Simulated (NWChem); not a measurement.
System meant: C2H5O2 cation; SMILES CC(O)=[OH+]

NWChem input:

```
start job
memory heap 200 mb stack 900 mb global 1100 mb
charge 1
geometry units angstroms noautoz
  C      0.025633    -1.422421     0.003005
  C     -0.007293     0.053158     0.008588
  O     -1.142750     0.643176    -0.113415
  O      1.036739     0.813661     0.099296
  H      0.841241    -1.816369     0.639891
  H     -0.953419    -1.828704     0.317470
  H      0.210418    -1.759256    -1.043549
  H     -1.066175     1.630784    -0.132307
  H      1.884362     0.320199     0.193744
end
basis spherical
  * library def2-svp
end
dft
  xc pbe0
  iterations 4
  mulliken
end
task dft energy
```

End of the output:

```
    Atom       Charge   Shell Charges
 -----------   ------   -------------------------------------------------------
    1 C    6     6.07   1.96  0.58  0.31  1.93  1.23  0.06
    2 C    6     5.77   1.96  0.63  0.27  1.75  0.90  0.27
    3 O    8     7.89   1.97  0.88  0.55  2.70  1.77  0.03
    4 O    8     7.91   1.97  0.88  0.55  2.69  1.79  0.03
    5 H    1     0.91   0.61  0.24  0.07
    6 H    1     0.90   0.60  0.23  0.07
    7 H    1     0.89   0.59  0.23  0.07
    8 H    1     0.83   0.51  0.15  0.16
    9 H    1     0.83   0.52  0.15  0.17

 center of mass
 --------------
 x =  -0.02744768 y =   0.10571727 z =   0.00308848

 moments of inertia (a.u.)
 ------------------
         198.337986881133          -0.000000000000          -0.000000000000
          -0.000000000000         166.098300418781          -0.000000000000
          -0.000000000000          -0.000000000000         352.929566814720

     Multipole analysis of the density
     ---------------------------------

     L   x y z        total         alpha         beta         nuclear
     -   - - -        -----         -----         ----         -------
     0   0 0 0      1.000000    -16.000000    -16.000000     33.000000

     1   1 0 0      0.687860      0.343930      0.343930      0.000000
     1   0 1 0     -0.125337     -0.062668     -0.062668     -0.000000
     1   0 0 1     -0.061683     -0.030841     -0.030841     -0.000000

     2   2 0 0    -11.126189    -51.344092    -51.344092     91.561995
     2   1 1 0     -2.120969      0.125764      0.125764     -2.372497
     2   1 0 1      0.066376     -0.014210     -0.014210      0.094796
     2   0 2 0     -9.813879    -64.291617    -64.291617    118.769355
     2   0 1 1      0.110833      0.003236      0.003236      0.104362
     2   0 0 2    -15.845773    -10.775827    -10.775827      5.705880

 ------------------------------------------------------------------------
 dft energy failed                                                                                  0
 ------------------------------------------------------------------------
 ------------------------------------------------------------------------
  current input line :
    23: task dft energy
 ------------------------------------------------------------------------
 ------------------------------------------------------------------------
 This type of error is most commonly associated with calculations not reaching convergence criteria
 ------------------------------------------------------------------------
 For more information see the NWChem manual at https://nwchemgit.github.io

0:dft energy failed:Received an Error in Communication
```

Task: Can this run be used? If not, why, and what is the fix?

Result: The run did not converge; its last values are not results. Cause: the SCF was allowed too few iterations. This input runs:
```
start job
memory heap 200 mb stack 900 mb global 1100 mb
charge 1
geometry units angstroms noautoz
  C      0.025633    -1.422421     0.003005
  C     -0.007293     0.053158     0.008588
  O     -1.142750     0.643176    -0.113415
  O      1.036739     0.813661     0.099296
  H      0.841241    -1.816369     0.639891
  H     -0.953419    -1.828704     0.317470
  H      0.210418    -1.759256    -1.043549
  H     -1.066175     1.630784    -0.132307
  H      1.884362     0.320199     0.193744
end
basis spherical
  C library def2-svp
  O library def2-svp
  H library def2-svp
end
dft
  xc pbe0
  iterations 150
  mulliken
end
task dft energy
```
It converges to -228.98220 Ha (PBE0/def2-SVP).
